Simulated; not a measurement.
**PBE0/cc-pVTZ run of NClO (nitrosyl chloride)**

What is the electronic atomisation energy of NClO (nitrosyl chloride) at PBE0/cc-pVTZ? 

The calculation is run with an electronic-structure code.

49 further runs of the same task are left out: 1 that didn't finish, 48 set aside as unsound or not needed.

## 1. The system as given

NClO has 3 atoms, charge 0, and is taken as a singlet. As SMILES, `O=NCl`. Geometry: relaxed at PBE0-D4/def2-TZVP.

Bond lengths: O1–N2 1.127 Å, N2–Cl3 1.944 Å. Angles: O1–N2–Cl3 113.9°.

## 2. The energy at PBE0/cc-pVTZ

run.yaml

```yaml
crystal:
  periodic: [false, false, false]
  atoms:
    - {symbol: O, position_ang: [1.000080, -0.338330, 0.513880]}
    - {symbol: N, position_ang: [0.052050, -0.599550, -0.035840]}
    - {symbol: Cl, position_ang: [-1.052130, 0.937900, -0.478040]}
basis:
  gaussian:
    orbitals: cc-pVTZ
accuracy: high
hamiltonian:
  xc: pbe0
output: {orbitals: {seedname: orbitals}}
```

Run with:

```sh
dft run run.yaml --threads 1 --pin off --max-ram 3480MiB --events-out events.jsonl --progress --plain --runs-dir runs
```

Output:

```text
Warning: RAYON_NUM_THREADS=1 ignored (pool sized by the plan → 1); use --threads N
Functional definition: PBE0
  name "PBE0"
  parameter a = 0.25
  parameter kappa = 0.804
  parameter beta = 0.06672455060314922
  exchange = (1 - a)*pbe_x(kappa = kappa, mu = beta*pi^2/3) + a*exact_x
  correlation = pbe_c(beta = beta)
1489 factors; integrals over basis functions are off by at most 3.4e-9 eV
mean field evaluation 1: about -16050.2677 eV, gradient 2.3e1 eV
mean field evaluation 2: about -16048.3299 eV, gradient 4.1e1 eV
mean field evaluation 4: about -16051.1481 eV, gradient 1.1e0 eV
mean field evaluation 8: about -16051.1507 eV, gradient 3.6e-2 eV
mean field evaluation 16: about -16051.1507 eV, gradient 1.2e-5 eV
mean field -16051.15068159 eV, -589.8689076876 hartree, gradient 4.4e-8 eV, S^2 0.000000; 0 other end points of the search recorded, 0 dependent functions left out
reference -16051.15068289 eV, -589.8689077356 hartree; 16, 16 occupied and 78, 78 virtual orbitals, 1489 factors
Total energy: -16051.15068289 eV, -589.8689077356 hartree
```

Run time: 3.3 s. Hardware: 1 thread of Arm Neoverse V2, shared host; peak memory 0.21 GiB.

## 3. The Cl atom

input.yaml

```yaml
crystal:
  periodic: [false, false, false]
  atoms:
    - {symbol: Cl, position_ang: [0.000000, 0.000000, 0.000000]}
basis:
  gaussian: {orbitals: cc-pVTZ}
magnetization: {spin_polarized: true, initial_magnetization: 1}
hamiltonian: {xc: {name: PBE0}}
accuracy: high
```

Run with:

```sh
dft run input.yaml --threads 1 --pin off --max-ram 3480MiB --events-out events.jsonl --progress --plain --runs-dir runs
```

Output:

```text
Warning: RAYON_NUM_THREADS=1 ignored (pool sized by the plan → 1); use --threads N
[... 7 set-up lines as earlier in the session ...]
334 factors; integrals over basis functions are off by at most 4.0e-9 eV
mean field evaluation 1: about -12517.2663 eV, gradient 4.5e0 eV
mean field evaluation 2: about -12517.3690 eV, gradient 1.2e0 eV
mean field evaluation 4: about -12517.3776 eV, gradient 5.5e-1 eV
mean field evaluation 8: about -12517.3788 eV, gradient 5.7e-4 eV
mean field evaluation 16: about -12517.3788 eV, gradient 1.7e-8 eV
mean field -12517.37884730 eV, -460.0051880543 hartree, gradient 8.9e-9 eV, S^2 0.753874; 0 other end points of the search recorded, 0 dependent functions left out
reference -12517.37884848 eV, -460.0051880976 hartree; 9, 8 occupied and 25, 26 virtual orbitals, 334 factors
Total energy: -12517.37884848 eV, -460.0051880976 hartree
```

Wall time 0.89 s (1 thread of Arm Neoverse V2, shared host).

## 4. The N atom, same level

molecule.yaml

```yaml
crystal:
  periodic: [false, false, false]
  atoms:
    - {symbol: "N", position_ang: [0.000000, 0.000000, 0.000000]}
basis:
  gaussian: {orbitals: cc-pVTZ}
magnetization: {spin_polarized: true, initial_magnetization: 3}
hamiltonian: {xc: {name: PBE0}}
accuracy: high
```

Run the same way, it converges to -54.54160 Eh (log not shown).

## 5. The O atom at the same level

in.yaml

```yaml
crystal:
  periodic: [false, false, false]
  atoms:
    - {symbol: O, position_ang: [0.000000, 0.000000, 0.000000]}
basis:
  gaussian:
    orbitals: cc-pVTZ
magnetization:
  spin_polarized: true
  initial_magnetization: 2
hamiltonian:
  xc: {name: PBE0}
accuracy: high
```

Run the same way, it converges to -75.01427 Eh (log not shown).

## 6. What came out

At PBE0/cc-pVTZ:

| quantity | value |
| --- | --- |
| molecule: total energy | -589.86891 Eh |
| molecule: HOMO energy | -8.56 eV |
| molecule: LUMO energy | -3.58 eV |
| molecule: HOMO–LUMO gap | 4.98 eV |
| Cl atom: total energy | -460.00519 Eh |
| Cl atom: ⟨S²⟩ | 0.754 |
| N atom: total energy | -54.54160 Eh |
| N atom: ⟨S²⟩ | 3.752 |
| O atom: total energy | -75.01427 Eh |
| O atom: ⟨S²⟩ | 2.003 |
| electronic atomisation energy | 8.377 eV |

Taking the molecule apart into free atoms costs 8.38 eV (193 kcal/mol), before zero-point energy and without spin-orbit coupling.
